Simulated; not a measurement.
# Sb2Au: single points about a listed cell

A set of self-consistent runs on Sb2Au under moves of single atoms, swapped elements, distortions that keep the symmetry, other functionals, to map its energy surface near the listed cell.

Computed with an electronic-structure code (DFT PBE, scalar-relativistic, plane waves, PAW, unless a step's input says otherwise).

1 further run of the same task is left out (set aside as unsound or not needed).

## (1) The structure to begin with

Symmetry: Fm-3m, No. 225, cubic system. Conventional cell: a = 6.656 Å, b = 6.656 Å, c = 6.656 Å, α = 90.00°, β = 90.00°, γ = 90.00°. Around Sb (site symmetry -43m) lie 4 Au at 2.88 Å. Au (site symmetry m-3m) has 8 Sb at 2.88 Å as nearest neighbours.

As a file:

```
CELL_PARAMETERS angstrom
0.00000 3.32800 3.32800
3.32800 0.00000 3.32800
3.32800 3.32800 0.00000
ATOMIC_POSITIONS crystal
Sb 0.25000 0.25000 0.25000
Sb 0.75000 0.75000 0.75000
Au 0.00000 0.00000 0.00000
```

The structure comes from the Crystallography Open Database.

## (2) One atom moved

Against the listed cell: atom 3 (Au) moved by 0.05 Å.

Contents of input.yaml:

```yaml
crystal:
  lattice:
    - [0.0, 3.328, 3.328]
    - [3.328, 0.0, 3.328]
    - [3.328, 3.328, 0.0]
  atoms:
    - { symbol: Sb, position: [0.25, 0.25, 0.25] }
    - { symbol: Sb, position: [0.75, 0.75, 0.75] }
    - { symbol: Au, position: [-0.0028560697, 0.0096078726, 0.0020838341] }
basis:
  ecutwfc: 420
kpoints:
  mp_grid: { grid: [10, 10, 10] }
hamiltonian:
  xc: pbe
scf:
  occupations: { method: gaussian, width: 0.1 }
output:
  forces: true
  stress: true
  eigenvalues: true
```

Run with:

```bash
$ dft run input.yaml --threads 1 --pin off --max-ram 1331MiB --backend cpu --events-out ev --progress --plain --runs-dir out
```

## (3) Substitution of an element, cell strained: Au → Os, first probe

Contents of input.yaml:

```yaml
crystal:
  lattice:
    - [0.0, 3.2680118836, 3.2680118836]
    - [3.2680118836, 0.0, 3.2680118836]
    - [3.2680118836, 3.2680118836, 0.0]
  atoms:
    - { symbol: Sb, position: [0.25, 0.25, 0.25] }
    - { symbol: Sb, position: [0.75, 0.75, 0.75] }
    - { symbol: Os, position: [0.0, 0.0, 0.0] }
basis:
  ecutwfc: 420
kpoints:
  mp_grid: { grid: [6, 6, 6] }
hamiltonian:
  xc: pbe
scf:
  occupations: { method: gaussian, width: 0.1 }
output:
  forces: true
  stress: true
  eigenvalues: true
```

## (4) Substitution of an element, cell strained: Au → Os

input.yaml: that of step 3 with these lines changed.

```diff
@@ -12,3 +12,3 @@
 kpoints:
-  mp_grid: { grid: [6, 6, 6] }
+  mp_grid: { grid: [12, 12, 12] }
 hamiltonian:
```

## (5) A distortion that keeps the symmetry

Contents of input.yaml:

```yaml
crystal:
  lattice:
    - [0.0, 3.39046656, 3.39046656]
    - [3.39046656, 0.0, 3.39046656]
    - [3.39046656, 3.39046656, 0.0]
  atoms:
    - { symbol: Sb, position: [0.25, 0.25, 0.25] }
    - { symbol: Sb, position: [0.75, 0.75, 0.75] }
    - { symbol: Au, position: [0.0, 0.0, 0.0] }
basis:
  ecutwfc: 420
kpoints:
  mp_grid: { grid: [12, 12, 12] }
hamiltonian:
  xc: pbe
scf:
  occupations: { method: gaussian, width: 0.1 }
output:
  forces: true
  stress: true
  eigenvalues: true
```

## (6) A distortion that keeps the symmetry

input.yaml: that of step 5 with these lines changed.

```diff
@@ -2,5 +2,5 @@
   lattice:
-    - [0.0, 3.39046656, 3.39046656]
-    - [3.39046656, 0.0, 3.39046656]
-    - [3.39046656, 3.39046656, 0.0]
+    - [0.0, 3.31136, 3.31136]
+    - [3.31136, 0.0, 3.31136]
+    - [3.31136, 3.31136, 0.0]
   atoms:
```

## (7) Another functional, on a distorted cell: LDA

input.yaml: that of step 6 with these lines changed.

```diff
@@ -2,5 +2,5 @@
   lattice:
-    - [0.0, 3.31136, 3.31136]
-    - [3.31136, 0.0, 3.31136]
-    - [3.31136, 3.31136, 0.0]
+    - [0.0, 3.34843392, 3.34843392]
+    - [3.34843392, 0.0, 3.34843392]
+    - [3.34843392, 3.34843392, 0.0]
   atoms:
@@ -14,3 +14,3 @@
 hamiltonian:
-  xc: pbe
+  xc: lda
 scf:
```

What does the calculation give? Wanted: for each run, case; energy; pressure; largest force.

As calculated:

```
step                                                case  energy (meV/atom)  pressure (GPa)  largest force (eV/Å)  gap on the mesh (eV)
   2                                      one atom moved               +0.0             9.2                  0.20                  0.00
   4  substitution of an element, cell strained: Au → Os                n/a            -4.9                  0.00                  0.00
   5                a distortion that keeps the symmetry             -58.7*             3.5                  0.00                  0.00
   6                a distortion that keeps the symmetry             +19.0*            11.0                  0.00                  0.00
   7        another functional, on a distorted cell: LDA                n/a             1.1                  0.00                  0.00
```

Energies are counted from step 2, with the smearing taken to zero; a star marks another k mesh, which can shift energies by itself, so starred rows don't rank against the others. Other atoms or functionals have another zero of energy (n/a). A gap of 0.00 means none on the mesh at this level.

**Reading.** Among the distorted cells of the listed formula and level the largest force, 0.20 eV/Å, acts on Au3 in step 2. The distorted cells of the listed formula and level show no gap on the mesh. Spin-orbit coupling is left out for Au, Os, Sb.

Wall-clock times with 3 atoms in the input: PBE single point (5 runs), 2.1 s to 2.2 min each; LDA single point, 9.4 s. They ran on one thread (processor not recorded). Each time covers all that its run computed. The program was a development build.
